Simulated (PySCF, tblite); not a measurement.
# C₈H₅F₃O: changes of charge, part 4 of 4

tblite 0.8.0 and PySCF 2.14.0. Atoms count from 0.

### 28 Single point (C₈H₅F₃O− (doublet)): HSE06/6-311+G**

Geometry: PBE0-D3(BJ)/ma-def2-SVP, that of another charge or spin state.

Job settings and geometry (Å):

```
{"job": {"kind": "sp", "xc": "HSE06", "basis": "6-311+G**", "grid": 2, "scf": {"conv": 1e-10, "max_cycle": 100}}, "charge": -1, "multiplicity": 2}
O      3.682562     1.230758     0.044442
C      3.054253     0.223134    -0.161638
C      1.577184     0.127798    -0.084690
C      0.947302    -1.091066    -0.356110
C     -0.437899    -1.193735    -0.292916
C     -1.193065    -0.068486     0.044746
C     -2.690105    -0.205953     0.153159
F     -3.306715     0.978531     0.171120
F     -3.036096    -0.850790     1.278109
F     -3.196966    -0.908318    -0.868011
C     -0.571543     1.152637     0.321218
C      0.812810     1.250034     0.253748
H      3.571966    -0.731221    -0.432488
H      1.550200    -1.964074    -0.621440
H     -0.934045    -2.141900    -0.508922
H     -1.176153     2.022657     0.581696
H      1.325039     2.192522     0.460162
```

The program printed:

```text
final grid: 162544 points
cycle   1  E = -681.8859370765  dE =  2.284e+00  |g| = 8.650e-01  |ddm| = 2.044e+01
cycle   2  E = -678.5441668515  dE =  3.342e+00  |g| = 2.194e+00  |ddm| = 2.475e+03
cycle   3  E = -681.8856488766  dE = -3.341e+00  |g| = 7.247e-01  |ddm| = 2.472e+03
cycle   4  E = -682.1620889785  dE = -2.764e-01  |g| = 1.488e-01  |ddm| = 5.540e+00
cycle   5  E = -682.1689444230  dE = -6.855e-03  |g| = 1.382e-01  |ddm| = 6.618e+00
cycle   6  E = -682.1763479024  dE = -7.403e-03  |g| = 5.400e-02  |ddm| = 1.075e+00
cycle   7  E = -682.1780239358  dE = -1.676e-03  |g| = 2.129e-02  |ddm| = 1.318e+00
cycle   8  E = -682.1782488806  dE = -2.249e-04  |g| = 6.057e-03  |ddm| = 3.106e-01
cycle   9  E = -682.1782915386  dE = -4.266e-05  |g| = 2.358e-03  |ddm| = 3.032e-01
cycle  10  E = -682.1782972694  dE = -5.731e-06  |g| = 1.117e-03  |ddm| = 1.089e-01
cycle  11  E = -682.1782979975  dE = -7.281e-07  |g| = 4.653e-04  |ddm| = 1.528e-02
cycle  12  E = -682.1782981554  dE = -1.579e-07  |g| = 1.851e-04  |ddm| = 5.520e-03
cycle  13  E = -682.1782981701  dE = -1.471e-08  |g| = 1.111e-04  |ddm| = 3.539e-03
cycle  14  E = -682.1782981799  dE = -9.740e-09  |g| = 2.356e-05  |ddm| = 3.743e-03
cycle  15  E = -682.1782981808  dE = -9.013e-10  |g| = 1.590e-05  |ddm| = 4.764e-04
cycle  16  E = -682.1782981811  dE = -3.170e-10  |g| = 8.751e-06  |ddm| = 2.721e-04
cycle  17  E = -682.1782981812  dE = -1.164e-10  |g| = 5.486e-06  |ddm| = 2.004e-04
cycle  18  E = -682.1782981812  dE = -3.502e-11  |g| = 2.432e-06  |ddm| = 1.030e-04
converged SCF energy = -682.1782981812
```

Wall time 3 min (1 thread of Arm Neoverse V1, shared host); peak memory 1.5 GiB.

### 29 Single point (C8H5F3O): HSE06/6-311+G**

Geometry: PBE0-D3(BJ)/ma-def2-SVP, that of another charge or spin state.

Job settings and geometry (Å):

```
{"job": {"kind": "sp", "xc": "HSE06", "basis": "6-311+G**", "grid": 2, "scf": {"conv": 1e-10, "max_cycle": 100}}, "charge": 0, "multiplicity": 1}
O      3.748833     1.195420    -0.197158
C      3.033386     0.187161    -0.367202
C      1.617506     0.111007    -0.203616
C      0.902438    -1.106898    -0.423911
C     -0.461389    -1.188754    -0.266123
C     -1.216191    -0.045758     0.120993
C     -2.663035    -0.168223     0.338383
F     -3.285986     1.017227     0.498961
F     -3.007420    -0.902583     1.446443
F     -3.314053    -0.803678    -0.676266
C     -0.523657     1.169170     0.348939
C      0.841877     1.250854     0.190140
H      3.511290    -0.780144    -0.680732
H      1.466149    -1.995955    -0.728343
H     -0.975539    -2.137634    -0.444661
H     -1.088822     2.055158     0.650020
H      1.371513     2.191384     0.360077
```

The program printed:

```text
final grid: 162544 points
cycle   1  E = -681.8752196109  dE =  2.116e+00  |g| = 1.193e+00  |ddm| = 2.235e+01
cycle   2  E = -679.1318323320  dE =  2.743e+00  |g| = 3.103e+00  |ddm| = 2.510e+01
cycle   3  E = -681.8258913317  dE = -2.694e+00  |g| = 1.072e+00  |ddm| = 1.625e+01
cycle   4  E = -682.1233083057  dE = -2.974e-01  |g| = 2.170e-01  |ddm| = 3.929e+00
cycle   5  E = -682.1272983557  dE = -3.990e-03  |g| = 1.981e-01  |ddm| = 2.036e+00
cycle   6  E = -682.1366477933  dE = -9.349e-03  |g| = 4.944e-02  |ddm| = 1.024e+00
cycle   7  E = -682.1372443449  dE = -5.966e-04  |g| = 1.824e-02  |ddm| = 3.043e-01
cycle   8  E = -682.1373245052  dE = -8.016e-05  |g| = 4.637e-03  |ddm| = 7.125e-02
cycle   9  E = -682.1373290733  dE = -4.568e-06  |g| = 1.435e-03  |ddm| = 2.893e-02
cycle  10  E = -682.1373295311  dE = -4.578e-07  |g| = 6.412e-04  |ddm| = 9.153e-03
cycle  11  E = -682.1373296167  dE = -8.568e-08  |g| = 3.238e-04  |ddm| = 4.190e-03
cycle  12  E = -682.1373296455  dE = -2.871e-08  |g| = 1.141e-04  |ddm| = 1.767e-03
cycle  13  E = -682.1373296480  dE = -2.586e-09  |g| = 1.130e-05  |ddm| = 6.809e-04
cycle  14  E = -682.1373296481  dE = -1.751e-11  |g| = 8.013e-06  |ddm| = 1.162e-04
converged SCF energy = -682.1373296481
```

It took 95 s on 1 thread of Arm Neoverse V1, shared host; peak memory 1.5 GiB.

### 30 Single point (C₈H₅F₃O− (doublet), [O-][CH]c1ccc(C(F)(F)F)cc1): HSE06/6-311+G**

Geometry: PBE0-D3(BJ)/ma-def2-SVP.

The job, as its differences from that of step 29:

```diff
@@ -1,2 +1,2 @@
-{"job": {"kind": "sp", "xc": "HSE06", "basis": "6-311+G**", "grid": 2, "scf": {"conv": 1e-10, "max_cycle": 100}}, "charge": 0, "multiplicity": 1}
+{"job": {"kind": "sp", "xc": "HSE06", "basis": "6-311+G**", "grid": 2, "scf": {"conv": 1e-10, "max_cycle": 100}}, "charge": -1, "multiplicity": 2}
 O      3.748833     1.195420    -0.197158
```

The program printed:

```text
final grid: 162544 points
cycle   1  E = -681.8916403628  dE =  2.099e+00  |g| = 8.712e-01  |ddm| = 1.585e+01
cycle   2  E = -678.4152228521  dE =  3.476e+00  |g| = 2.266e+00  |ddm| = 8.974e+02
cycle   3  E = -681.8523213084  dE = -3.437e+00  |g| = 7.719e-01  |ddm| = 8.958e+02
cycle   4  E = -682.1699058406  dE = -3.176e-01  |g| = 1.659e-01  |ddm| = 4.873e+00
cycle   5  E = -682.1764409155  dE = -6.535e-03  |g| = 1.591e-01  |ddm| = 5.274e+00
cycle   6  E = -682.1872578887  dE = -1.082e-02  |g| = 4.711e-02  |ddm| = 9.339e-01
cycle   7  E = -682.1884212932  dE = -1.163e-03  |g| = 2.225e-02  |ddm| = 6.758e-01
cycle   8  E = -682.1886752963  dE = -2.540e-04  |g| = 6.428e-03  |ddm| = 2.744e-01
cycle   9  E = -682.1887159459  dE = -4.065e-05  |g| = 2.909e-03  |ddm| = 2.873e-01
cycle  10  E = -682.1887236511  dE = -7.705e-06  |g| = 1.713e-03  |ddm| = 9.870e-02
cycle  11  E = -682.1887252063  dE = -1.555e-06  |g| = 5.270e-04  |ddm| = 4.358e-02
cycle  12  E = -682.1887253144  dE = -1.082e-07  |g| = 3.100e-04  |ddm| = 7.128e-03
cycle  13  E = -682.1887253680  dE = -5.355e-08  |g| = 9.732e-05  |ddm| = 3.893e-03
cycle  14  E = -682.1887253659  dE =  2.089e-09  |g| = 8.333e-05  |ddm| = 5.992e-03
cycle  15  E = -682.1887253714  dE = -5.539e-09  |g| = 1.901e-05  |ddm| = 2.710e-03
cycle  16  E = -682.1887253715  dE = -9.845e-11  |g| = 1.997e-05  |ddm| = 1.036e-03
cycle  17  E = -682.1887253718  dE = -2.665e-10  |g| = 6.322e-06  |ddm| = 4.211e-04
cycle  18  E = -682.1887253718  dE = -2.979e-11  |g| = 3.935e-06  |ddm| = 9.422e-05
converged SCF energy = -682.1887253718
```

Wall time 3.1 min (1 thread of Arm Neoverse V1, shared host); peak memory 1.4 GiB.

### 31 Single point (C8H5F3O): HSE06/6-311+G** in water

Geometry: PBE0-D3(BJ)/ma-def2-SVP.

Job settings and geometry (Å):

```
{"job": {"kind": "sp", "xc": "HSE06", "basis": "6-311+G**", "grid": 2, "solvent": "water", "scf": {"conv": 1e-10, "max_cycle": 100}}, "charge": 0, "multiplicity": 1}
O      3.682562     1.230758     0.044442
C      3.054253     0.223134    -0.161638
C      1.577184     0.127798    -0.084690
C      0.947302    -1.091066    -0.356110
C     -0.437899    -1.193735    -0.292916
C     -1.193065    -0.068486     0.044746
C     -2.690105    -0.205953     0.153159
F     -3.306715     0.978531     0.171120
F     -3.036096    -0.850790     1.278109
F     -3.196966    -0.908318    -0.868011
C     -0.571543     1.152637     0.321218
C      0.812810     1.250034     0.253748
H      3.571966    -0.731221    -0.432488
H      1.550200    -1.964074    -0.621440
H     -0.934045    -2.141900    -0.508922
H     -1.176153     2.022657     0.581696
H      1.325039     2.192522     0.460162
```

The program printed:

```text
final grid: 162544 points
cycle   1  E = -681.9298468690  dE =  2.241e+00  |g| = 1.141e+00  |ddm| = 2.848e+01
cycle   2  E = -681.3865865593  dE =  5.433e-01  |g| = 2.074e+00  |ddm| = 3.338e+01
cycle   3  E = -682.1431411347  dE = -7.566e-01  |g| = 2.802e-01  |ddm| = 2.710e+01
cycle   4  E = -682.1569961157  dE = -1.385e-02  |g| = 9.909e-02  |ddm| = 2.027e+00
cycle   5  E = -682.1584851663  dE = -1.489e-03  |g| = 2.734e-02  |ddm| = 5.390e-01
cycle   6  E = -682.1586445680  dE = -1.594e-04  |g| = 8.605e-03  |ddm| = 1.375e-01
cycle   7  E = -682.1586619206  dE = -1.735e-05  |g| = 2.646e-03  |ddm| = 3.492e-02
cycle   8  E = -682.1586635876  dE = -1.667e-06  |g| = 5.981e-04  |ddm| = 1.406e-02
cycle   9  E = -682.1586636613  dE = -7.362e-08  |g| = 2.094e-04  |ddm| = 3.191e-03
cycle  10  E = -682.1586636708  dE = -9.511e-09  |g| = 4.333e-05  |ddm| = 9.943e-04
cycle  11  E = -682.1586636710  dE = -2.503e-10  |g| = 2.807e-05  |ddm| = 5.495e-04
cycle  12  E = -682.1586636712  dE = -1.910e-10  |g| = 6.568e-06  |ddm| = 1.441e-04
cycle  13  E = -682.1586636712  dE = -8.185e-12  |g| = 3.633e-06  |ddm| = 5.555e-05
converged SCF energy = -682.1586636712
```

Run time: 55 s. Hardware: 1 thread of Arm Neoverse V1, shared host; peak memory 1.7 GiB.

### 32 Single point (C8H5F3O− (doublet), [O-][CH]c1ccc(C(F)(F)F)cc1): HSE06/6-311+G** in water

Geometry: PBE0-D3(BJ)/ma-def2-SVP.

Job settings and geometry (Å):

```
{"job": {"kind": "sp", "xc": "HSE06", "basis": "6-311+G**", "grid": 2, "solvent": "water", "scf": {"conv": 1e-10, "max_cycle": 100}}, "charge": -1, "multiplicity": 2}
O      3.748833     1.195420    -0.197158
C      3.033386     0.187161    -0.367202
C      1.617506     0.111007    -0.203616
C      0.902438    -1.106898    -0.423911
C     -0.461389    -1.188754    -0.266123
C     -1.216191    -0.045758     0.120993
C     -2.663035    -0.168223     0.338383
F     -3.285986     1.017227     0.498961
F     -3.007420    -0.902583     1.446443
F     -3.314053    -0.803678    -0.676266
C     -0.523657     1.169170     0.348939
C      0.841877     1.250854     0.190140
H      3.511290    -0.780144    -0.680732
H      1.466149    -1.995955    -0.728343
H     -0.975539    -2.137634    -0.444661
H     -1.088822     2.055158     0.650020
H      1.371513     2.191384     0.360077
```

The program printed:

```text
final grid: 162544 points
cycle   1  E = -681.9936946563  dE =  1.998e+00  |g| = 8.543e-01  |ddm| = 1.572e+01
cycle   2  E = -681.2237438355  dE =  7.700e-01  |g| = 1.625e+00  |ddm| = 1.465e+02
cycle   3  E = -682.2311988335  dE = -1.007e+00  |g| = 2.851e-01  |ddm| = 1.460e+02
cycle   4  E = -682.2639230461  dE = -3.272e-02  |g| = 8.494e-02  |ddm| = 1.709e+00
cycle   5  E = -682.2665587919  dE = -2.636e-03  |g| = 2.108e-02  |ddm| = 7.628e-01
cycle   6  E = -682.2667629799  dE = -2.042e-04  |g| = 9.655e-03  |ddm| = 1.364e-01
cycle   7  E = -682.2668143805  dE = -5.140e-05  |g| = 4.228e-03  |ddm| = 5.489e-02
cycle   8  E = -682.2668293929  dE = -1.501e-05  |g| = 2.612e-03  |ddm| = 3.063e-02
cycle   9  E = -682.2668359771  dE = -6.584e-06  |g| = 1.039e-03  |ddm| = 1.927e-02
cycle  10  E = -682.2668370204  dE = -1.043e-06  |g| = 5.129e-04  |ddm| = 8.229e-03
cycle  11  E = -682.2668372694  dE = -2.490e-07  |g| = 2.771e-04  |ddm| = 5.935e-03
cycle  12  E = -682.2668373579  dE = -8.853e-08  |g| = 1.214e-04  |ddm| = 1.828e-03
cycle  13  E = -682.2668373907  dE = -3.275e-08  |g| = 8.580e-05  |ddm| = 8.646e-04
cycle  14  E = -682.2668373883  dE =  2.364e-09  |g| = 5.581e-05  |ddm| = 1.089e-03
cycle  15  E = -682.2668373821  dE =  6.153e-09  |g| = 2.505e-05  |ddm| = 3.264e-04
cycle  16  E = -682.2668373825  dE = -3.522e-10  |g| = 1.525e-05  |ddm| = 1.725e-04
cycle  17  E = -682.2668373826  dE = -1.007e-10  |g| = 7.251e-06  |ddm| = 8.596e-05
cycle  18  E = -682.2668374190  dE = -3.636e-08  |g| = 3.142e-06  |ddm| = 6.420e-05
cycle  19  E = -682.2668374190  dE = -4.775e-12  |g| = 1.659e-06  |ddm| = 2.725e-05
converged SCF energy = -682.2668374190
```

It took 2.3 min on 1 thread of Arm Neoverse V1, shared host; peak memory 1.8 GiB.

### 33 Changes of charge: HSE06/6-311+G**

This step combines the energies above: geometries from PBE0-D3(BJ)/ma-def2-SVP, zero-point and thermal terms from GFN2-xTB.

Job settings and geometry (Å):

```
{"job": {"kind": "rx", "dirs": [-1], "geom": {"xc": "PBE0", "basis": "ma-def2-SVP", "d3": "d3bj", "grid": 1}, "level": {"xc": "HSE06", "basis": "6-311+G**", "scf": {"conv": 1e-10, "max_cycle": 100}, "solvents": ["water"]}}, "charge": 0, "multiplicity": 1}
O      3.682562     1.230758     0.044442
C      3.054253     0.223134    -0.161638
C      1.577184     0.127798    -0.084690
C      0.947302    -1.091066    -0.356110
C     -0.437899    -1.193735    -0.292916
C     -1.193065    -0.068486     0.044746
C     -2.690105    -0.205953     0.153159
F     -3.306715     0.978531     0.171120
F     -3.036096    -0.850790     1.278109
F     -3.196966    -0.908318    -0.868011
C     -0.571543     1.152637     0.321218
C      0.812810     1.250034     0.253748
H      3.571966    -0.731221    -0.432488
H      1.550200    -1.964074    -0.621440
H     -0.934045    -2.141900    -0.508922
H     -1.176153     2.022657     0.581696
H      1.325039     2.192522     0.460162
```

Output (the driver's rows laid out field by field):

```text
ionisation and electron attachment, HSE06/6-311+G** // PBE0-D3(BJ)/ma-def2-SVP

row 1
  change                  reduction
  charge                  -1
  multiplicity            2
  vertical_ev             0.8331
  vertical_s2             0.76
  formula                 C8H5F3O
  smiles                  [O-][CH]c1ccc(C(F)(F)F)cc1
  kept                    yes
  pieces                  1
  point_group             C1
  adiabatic_electronic_ev 1.1169
  adiabatic_ev            1.1952
  free_energy_ev          1.2114
  s2                      0.762
  bonds_moved             1 2 1.482 1.427; 0 1 1.205 1.248; 5 6 1.507 1.468; 2 11 1.399 1.434
  spin_on                 5 C 0.261; 0 O 0.229; 1 C 0.168; 11 C 0.142
  charge_moved            0 O -0.188; 1 C -0.131; 5 C -0.125
  vertical_back_ev        1.3985
  relaxation_parent_ev    0.2817
  relaxation_ion_ev       0.2837
  reorganisation_ev       0.5654
  solution                solvent water, absolute_potential_v 3.038, solvation_parent_kj -28.84, solvation_ion_kj -205.08
```

It took 12 min on 1 thread of Arm Neoverse V1, shared host; peak memory 1.8 GiB.

Energy taken up on oxidation, or given off on reduction (eV; adiabatic with zero-point energy):

| change | product | vertical | adiabatic | free energy | reorganisation | ⟨S²⟩ |
| --- | --- | --- | --- | --- | --- | --- |
| reduction (multiplicity 2) | [O-][CH]c1ccc(C(F)(F)F)cc1 | 0.83 | 1.20 | 1.21 | 0.57 | 0.76 |

On reduction to multiplicity 2 charge changes most on O0 (-0.19 e), C1 (-0.13 e), C5 (-0.12 e); the spin sits on C5 (0.26), O0 (0.23), C1 (0.17); the bond C1–C2 goes from 1.482 to 1.427 Å; the absolute potential is 3.04 V in water.

### 34 Results

The summary covers parts 1 to 4.

| quantity | value |
| --- | --- |
| strongest single infrared mode (GFN2-xTB) | 1755 cm⁻¹, 323 km/mol |
| zero-point energy (GFN2-xTB) | 68.6 kcal/mol |
| point group | C1 |
| rotational constants (main isotopes) | 2.69, 0.46, 0.42 GHz |
| surface potential, least and greatest | -1.46 V and 1.44 V |
| electron affinity (wB97X-D3(BJ)/ma-def2-SVP) | vertical 0.74 eV, adiabatic 1.15 eV |
| electron affinity (TPSS-D3(BJ)/ma-def2-SVP) | vertical 0.81 eV, adiabatic 1.27 eV |
| electron affinity (BLYP-D3(BJ)/ma-def2-SVP) | vertical 0.75 eV, adiabatic 1.25 eV |
| electron affinity (HSE06/6-311+G**) | vertical 0.83 eV, adiabatic 1.20 eV |

No mode is imaginary among the 45: a minimum at this level. The strongest single mode, at 1755 cm⁻¹, moves mainly C1 and O0. Unscaled tight-binding wavenumbers are off by several per cent, some by more. Its intensities can rank the bands wrongly. Over 6 steps the energy fell by 0.032 eV; of the close pairs, C3–H13 changed most, 1.080 to 1.094 Å (PBE0/ma-def2-SVP). No frequency check was run at this level, so the end point may be a saddle. At wB97X/ma-def2-SVP, counted by nearest atom on the grid, the HOMO lies on C4, C11 about 25 % each; C2, C5 about 14 % each, the LUMO on C1, C5 about 17 % each; O0 16 %. At wB97X-D3(BJ)/ma-def2-SVP, relaxation with the zero-point term after reduction moves the energy given off from 0.74 eV (vertical) to 1.15 eV (adiabatic, with zero-point energy).
